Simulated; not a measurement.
This script drives the program, Python API.

The script reads `alash4s.xyz`:
```text
7

Al   -1.27060    0.42170   -0.70010
As   -0.04480   -0.30280    1.22540
S     1.48900   -1.26850   -0.10550
H    -2.04110   -0.57720   -1.61220
H    -1.27190    1.99790   -1.15530
H     0.75370    1.05950    1.31450
H     2.44680   -1.39870    0.98750
```

`run_cas.py`:
```python
"""Active-space calculation on AlAsH4S."""

import dft as az

mol = az.Crystal.molecule_from_extxyz("alash4s.xyz")

job = (
    mol.calculation()
    .basis(gaussian="def2-SVP")
    .correlation(active_electrons=6, active_orbitals=7)
)
for method in [None, "sc_nevpt2"]:
    report = (job if method is None else job.correlation(method)).run().report
    space = report["configurations"]
    state = space["states"][0]
    print(method or "casscf", f"total {report['free_energy_ev'] / 27.211386246:.6f} Ha, active-space state {state['energy']['hartree']:.6f} Ha, mean field {report['reference_energy_ev'] / 27.211386246:.6f} Ha")
    print("  determinants", state["n_determinants"], " natural occupations", [round(n, 3) for n in space["natural_occupations"]])
print("effectively unpaired electrons, sum of min(n, 2 - n):", round(sum(min(n, 2 - n) for n in space["natural_occupations"]), 3))
```

It is started by `python run_cas.py`. How long does it take on 1 thread of Arm Neoverse V1 (shared host), and how much memory does it need?

It took about 72 s, with a peak of 0.32 GiB, for 2 runs of the engine.

Output of `python run_cas.py`:
```text
casscf total -2875.549973 Ha, active-space state -2875.549973 Ha, mean field -2875.489504 Ha
  determinants 1225  natural occupations [1.988, 1.963, 1.958, 0.043, 0.031, 0.01, 0.008]
sc_nevpt2 total -2875.922697 Ha, active-space state -2875.549897 Ha, mean field -2875.489504 Ha
  determinants 1225  natural occupations [1.988, 1.963, 1.957, 0.043, 0.031, 0.01, 0.008]
effectively unpaired electrons, sum of min(n, 2 - n): 0.184
```

Total energies depend on the basis set; only differences at equal settings carry meaning. The geometry is a force-field or estimated start, not a minimum of this method, and the basis set is short of its limit. The active space starts as a window about the frontier orbitals and is then optimised, not chosen by chemistry.
